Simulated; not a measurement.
# O on Al(111): molecular dynamics, part 3 of 3

Aim: see how the atoms of the slab or sheet move when hot. The start is relaxed first. Runs: 150 steps of 1 fs at constant energy, with velocities drawn for 1800 K; 200 steps of 1 fs at constant energy, with velocities drawn for 1800 K. The slab cell is 3×3, 3 layers thick, and the adsorbate is set down on it by hand.

DFT PBEsol, plane waves, PAW, scalar-relativistic, no spin polarisation.

## (11) Frames from the trajectory

Extended XYZ, with forces in eV/Å:

```xyz
28
Lattice="8.591 0.000 0.000 4.296 7.440 0.000 0.000 0.000 17.677" Properties=species:S:1:pos:R:3:forces:R:3 pbc="T T T" time_fs=50.0 T=1208 dE=1.4559
Al    1.432    0.827    1.000    0.111    0.122    0.250
Al    4.296    0.827    1.000   -0.174   -0.055    0.328
Al    7.159    0.827    1.000    0.189    0.448   -0.678
Al    2.864    3.307    1.000   -0.088   -0.027    0.389
Al    5.728    3.307    1.000   -0.070    0.503   -0.321
Al    8.591    3.307    1.000    0.055   -0.004    0.326
Al    4.296    5.787    1.000   -0.005   -0.187    0.297
Al    7.159    5.787    1.000    0.002    0.147    0.235
Al   10.023    5.787    1.000   -0.147   -0.126   -0.036
Al   -0.200    1.653    3.499    0.537    0.649   -0.311
Al    3.057    1.645    3.471   -0.576   -0.036    0.072
Al    5.756    1.939    3.182   -0.179   -0.782    0.717
Al    1.289    4.239    3.377    0.720   -0.826   -0.473
Al    4.414    4.167    3.566   -0.700    0.874   -0.687
Al    7.206    4.328    3.349   -0.070    0.184    0.031
Al    2.675    6.890    3.128    0.671   -1.027    0.717
Al    5.582    6.841    3.357    0.565   -0.604    0.131
Al    8.839    6.610    3.840   -1.207    0.517    0.037
Al   -0.354   -0.387    5.630   -0.247    0.687    0.447
Al    2.434   -0.007    6.444    1.142   -0.646   -0.221
Al    5.289    0.408    6.159   -1.022   -0.486   -0.317
Al    1.275    2.003    5.733   -0.302    1.329   -0.457
Al    4.433    3.069    6.019   -1.160   -1.348   -0.027
Al    6.919    2.646    5.695    0.786   -0.821    0.326
Al    2.622    4.689    5.632   -0.055    0.828    0.233
Al    5.875    5.105    5.791    0.425    0.410   -0.241
Al    8.694    4.493    5.948   -0.283    0.651   -0.164
O     6.735    1.171    6.755    1.080   -0.374   -0.603
28
Lattice="8.591 0.000 0.000 4.296 7.440 0.000 0.000 0.000 17.677" Properties=species:S:1:pos:R:3:forces:R:3 pbc="T T T" time_fs=100.0 T=1041 dE=1.8662
Al    1.432    0.827    1.000   -0.035    0.256   -0.287
Al    4.296    0.827    1.000    0.009    0.005    0.342
Al    7.159    0.827    1.000   -0.119    0.004    0.064
Al    2.864    3.307    1.000    0.368   -0.172   -0.622
Al    5.728    3.307    1.000   -0.060    0.032    0.169
Al    8.591    3.307    1.000   -0.370    0.028   -0.593
Al    4.296    5.787    1.000    0.380   -0.165   -0.620
Al    7.159    5.787    1.000    0.150    0.082   -0.165
Al   10.023    5.787    1.000   -0.192   -0.031    0.064
Al   -0.153    1.761    3.290   -0.002   -0.811    0.099
Al    2.802    1.736    3.436    0.214   -0.394    0.239
Al    5.458    1.747    3.399    0.280   -0.092   -0.382
Al    1.469    3.846    3.061   -0.581    1.633    1.448
Al    4.242    4.452    3.471    1.508   -2.316    0.366
Al    7.082    4.268    3.210    0.046    0.039    0.085
Al    3.009    6.369    3.146   -2.252    2.123   -0.445
Al    5.884    6.881    3.243   -0.532   -0.747    0.670
Al    8.470    6.620    3.899    0.431    0.749   -0.636
Al   -0.672   -0.277    5.427    1.100    1.514    1.103
Al    3.036   -0.389    6.710   -0.965   -0.044   -0.470
Al    5.261    0.600    6.390   -0.421   -0.632   -0.491
Al    1.094    2.044    5.835    0.970    0.106   -0.412
Al    4.092    2.768    5.746   -0.386    0.727   -0.250
Al    7.019    2.581    5.415   -0.135    0.163    0.611
Al    2.533    5.001    5.832    0.210   -0.971   -0.173
Al    6.007    5.040    5.630   -0.960    0.195    0.033
Al    8.607    4.725    5.545    0.161   -0.832    0.554
O     6.927    1.075    6.473    1.184   -0.451   -0.302
28
Lattice="8.591 0.000 0.000 4.296 7.440 0.000 0.000 0.000 17.677" Properties=species:S:1:pos:R:3:forces:R:3 pbc="T T T" time_fs=150.0 T=1256 dE=1.3367
Al    1.432    0.827    1.000    0.142   -0.105   -0.242
Al    4.296    0.827    1.000   -0.181    0.077    0.211
Al    7.159    0.827    1.000   -0.290   -0.128   -0.434
Al    2.864    3.307    1.000   -0.108    0.102    0.190
Al    5.728    3.307    1.000   -0.028   -0.099   -0.218
Al    8.591    3.307    1.000    0.194    0.126    0.107
Al    4.296    5.787    1.000   -0.002   -0.159    0.328
Al    7.159    5.787    1.000   -0.086    0.133    0.050
Al   10.023    5.787    1.000   -0.169   -0.352   -0.129
Al   -0.059    1.425    3.121   -0.502    0.448    0.941
Al    2.562    1.572    3.378    0.584    0.371   -0.480
Al    5.537    1.512    3.425    0.236    1.478   -0.151
Al    1.441    4.302    3.572    0.282   -1.023   -1.504
Al    4.436    3.995    3.261   -0.857    0.647   -0.283
Al    7.142    4.173    3.174    0.510   -0.409    0.423
Al    2.350    6.676    3.286    1.902   -0.180    0.404
Al    5.727    6.478    3.518   -0.046    0.122   -1.059
Al    8.421    6.885    3.624   -0.881   -1.201    0.169
Al    0.081    0.006    5.518   -1.073   -0.079    0.969
Al    2.951   -0.717    6.549    0.081    0.794   -0.550
Al    5.383    0.512    6.191   -1.138   -0.887   -0.489
Al    1.410    2.210    5.732   -1.022    0.298    0.157
Al    3.782    2.701    5.465    1.770   -0.168    0.505
Al    7.021    2.643    5.607   -0.266   -0.632    0.207
Al    2.642    5.008    5.865    0.103    0.750   -0.089
Al    5.501    4.982    5.620   -0.177   -0.840    0.571
Al    8.547    4.608    5.514   -0.098    0.662    0.981
O     6.928    1.134    6.639    1.120    0.253   -0.583
28
Lattice="8.591 0.000 0.000 4.296 7.440 0.000 0.000 0.000 17.677" Properties=species:S:1:pos:R:3:forces:R:3 pbc="T T T" time_fs=200.0 T=1388 dE=1.0140
Al    1.432    0.827    1.000   -0.243   -0.115    0.012
Al    4.296    0.827    1.000    0.002   -0.076    0.132
Al    7.159    0.827    1.000   -0.088   -0.049    0.166
Al    2.864    3.307    1.000   -0.449   -0.141   -0.895
Al    5.728    3.307    1.000    0.152    0.130   -0.231
Al    8.591    3.307    1.000    0.190   -0.090    0.154
Al    4.296    5.787    1.000   -0.234   -0.086   -0.389
Al    7.159    5.787    1.000   -0.169   -0.057    0.060
Al   10.023    5.787    1.000   -0.039    0.183    0.295
Al   -0.101    1.396    3.578    1.216    0.129   -0.620
Al    2.748    1.562    3.152   -0.008   -0.061    0.977
Al    5.808    1.963    3.293   -0.768   -1.270    0.027
Al    1.456    4.330    3.349   -0.063   -0.132   -0.112
Al    4.078    3.970    3.090    0.459    0.242    1.396
Al    7.505    3.810    3.456   -0.416    1.047   -0.008
Al    2.538    6.850    3.539   -0.314   -0.613   -1.248
Al    5.302    6.229    3.345    0.846    0.641    0.996
Al    8.113    6.436    3.449    0.449    0.433    0.072
Al    0.311    0.100    6.241   -1.777    0.494   -0.616
Al    2.597   -0.560    5.948    1.365    0.189   -0.464
Al    5.472    0.003    5.685   -0.195    0.614    0.497
Al    1.438    2.737    5.585    0.575   -0.659   -0.011
Al    4.225    2.394    5.534   -1.103   -0.347   -0.082
Al    6.923    2.552    5.823    0.325    0.494   -0.081
Al    2.688    5.361    5.730   -0.108   -1.306   -0.035
Al    5.213    4.737    5.986    0.580    0.470   -0.504
Al    8.473    4.793    5.974   -0.142    0.277   -0.243
O     7.203    0.859    6.305   -0.042   -0.339    0.753
```

On run 2: The temperature starts at 1800 K and averages 1301 K in the second half, where it ranges from 1008 to 1570 K. The total energy strays from its start by at most 0.12 meV/atom, 0.1 % of the mean kinetic energy, which is good for a step of 1 fs. The farthest move is 1.09 Å against a mean nearest distance of 2.6 Å: a large displacement, and the run is too short to tell whether atoms leave their places.

## (12) Outcome

This closing draws on all 3 parts.

| quantity | value |
| --- | --- |
| relaxation of the start | 6 moves, 1.410 eV lower |
| run 1: length | 150 steps of 1 fs |
| run 1: temperature, first and last step | 1800 and 818 K |
| run 1: temperature, second half | mean 887 K, from 815 to 980 K |
| run 1: potential energy, second half | +80 meV/atom from this run's first step |
| run 1: largest change of the total energy | 0.06 meV/atom |
| run 1: mean square displacement, second half | O 0.208, Al 0.133 Å² |
| run 2: length | 200 steps of 1 fs |
| run 2: temperature, first and last step | 1800 and 1388 K |
| run 2: temperature, second half | mean 1301 K, from 1008 to 1570 K |
| run 2: potential energy, second half | +44 meV/atom from this run's first step |
| run 2: largest change of the total energy | 0.12 meV/atom |
| run 2: mean square displacement, second half | O 0.341, Al 0.278 Å² |

Mean temperatures of the second halves: 887 K, 1301 K. In the last run: the farthest move is 1.09 Å against a mean nearest distance of 2.6 Å: a large displacement, and the run is too short to tell whether atoms leave their places. 200 fs on 28 atoms is far too short and small for converged averages. The cell holds an odd number of electrons and spin is off, so an unpaired electron is smeared over both spins. The settings are cheap ones for dynamics (low accuracy level or one k-point).

Wall-clock times with 28 atoms in the input: PBEsol relaxation, 43 s; PBEsol dynamics run (2 runs), 9.3 to 13 min each. They ran on 2 threads of Intel Xeon 6975P-C (Granite Rapids). Launch command: `dft run input.yaml --threads 2 --pin off --max-ram 5120MiB --backend cpu --events-out ev --progress --plain --runs-dir out`. This isn't a like-for-like benchmark. The hosts were shared with other jobs. The program was a development build.
